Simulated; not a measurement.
# Zr3Sn, relaxed

Aim: in Zr3Sn, a structure type of another compound, with these elements put in, relax cell and atoms, then read levels, charges and fields where it ends.

All numbers below are computed with an electronic-structure code (DFT, r2SCAN, no spin polarisation, plane waves, PAW).

## Step 1: The system as given

The structure is hexagonal, space group P6_3/mmc (No. 194). The conventional cell has a = 6.004 Å, b = 6.004 Å, c = 4.803 Å, α = 90.00°, β = 90.00°, γ = 120.00°. Around Sn (site symmetry -6m2) lie 12 Zr at 2.96 to 3.00 Å. Around Zr (site symmetry mm2) lie 4 Sn at 2.96 to 3.00 Å and 8 Zr at 2.96 to 3.01 Å.

As a file:

```
CELL_PARAMETERS angstrom
6.00441 0.00000 0.00000
-3.00221 5.19997 0.00000
0.00000 0.00000 4.80332
ATOMIC_POSITIONS crystal
Sn 0.33330 0.66670 0.25000
Sn 0.66660 0.33330 0.75000
Zr 0.83300 0.66600 0.25000
Zr 0.16700 0.83300 0.75000
Zr 0.33400 0.16700 0.25000
Zr 0.16700 0.33400 0.75000
Zr 0.83300 0.16700 0.25000
Zr 0.66600 0.83300 0.75000
```

The first density is read from a saved solution for the starting cell.

## Step 2: The relaxation

input.yaml reads:

```yaml
crystal:
  lattice:
    - [6.00441, 0.0, 0.0]
    - [-3.002205, 5.199973, 0.0]
    - [0.0, 0.0, 4.803317]
  atoms:
    - { symbol: Sn, position: [0.3333, 0.6667, 0.25] }
    - { symbol: Sn, position: [0.6666, 0.3333, 0.75] }
    - { symbol: Zr, position: [0.833, 0.666, 0.25] }
    - { symbol: Zr, position: [0.167, 0.833, 0.75] }
    - { symbol: Zr, position: [0.334, 0.167, 0.25] }
    - { symbol: Zr, position: [0.167, 0.334, 0.75] }
    - { symbol: Zr, position: [0.833, 0.167, 0.25] }
    - { symbol: Zr, position: [0.666, 0.833, 0.75] }
  symmetry: { tolerance: 0.0003 }
kpoints:
  mp_grid: { grid: [5, 5, 5], shift: [0, 0, 0] }
magnetization:
  spin_polarized: false
scf:
  occupations: { method: cold, width: 0.0375 }
  lower_state_search: "off"
hamiltonian:
  pseudopotentials: { kind: paw }
  xc: r2scan
basis:
  ecutwfc: 500
  fft_grid_basis: typed
relax:
  max_steps: 40
  cell: { p_target: 0.0 }
output:
  forces: true
  stress: true
  eigenvalues: true
  bader: true
  populations: true
  elf: true
  write_potential: true
  volumetric_format: npy
  dos:
    e_range: [-12, 8]
    de: 0.05
    projected: { site_lists: { Sn: [Sn], Zr: [Zr] } }
  write_density: true
checkpoint:
  read: saved_state
```

Command:

```sh
> dft run input.yaml --threads 2 --pin off --max-ram 3584MiB --backend cpu --events-out ev --progress --plain --runs-dir out
```

**Question.** What will these runs give? Wanted: moves; energy gained; largest move; cell; volume; pressure at the end; character; Bader charges.

As calculated:

| quantity | value |
| --- | --- |
| moves | 5 |
| energy gained | 253.2 meV/atom |
| largest move | 0.01 Å (Zr) |
| space group (0.01 Å), before / after | P6_3/mmc / P6_3/mmc |
| cell | a = 6.319 Å, b = 6.319 Å, c = 5.163 Å, α = 90.00°, β = 90.00°, γ = 120.00° |
| volume | 22.32 Å³/atom (+19.1 %) |
| pressure at the end | 0.03 GPa |
| formation energy (elements from separate runs) | -0.40 eV/atom |
| character | metal |
| density of states, mean within 0.25 eV of the Fermi level | 6 per eV per cell |
| Bader charges | Sn -1.59, Zr +0.53 e |

What this shows: The volume grew by 19.1 %, and the largest move of an atom is 0.01 Å apart from the change of the cell; the energy fell by 253.2 meV per atom. The run held to 24 symmetry operations, so a lower structure without them is not ruled out. It is a metal; within 0.25 eV of the Fermi level the density of states averages 6 per eV per cell, mostly Zr d (85 %). Set against separate runs on the elements (alpha-Sn (diamond), Zr hcp), it forms at -0.40 eV per atom, so it is bound against them, though other compounds may compete. By Bader's partition Zr gives up most (+0.53 e) and Sn takes most (-1.59 e).

Run time: the run behind this (8 atoms in its input) needed 1.7 min of wall time on 2 threads of Arm Neoverse V1. The host was shared with other jobs. The program was a development build.
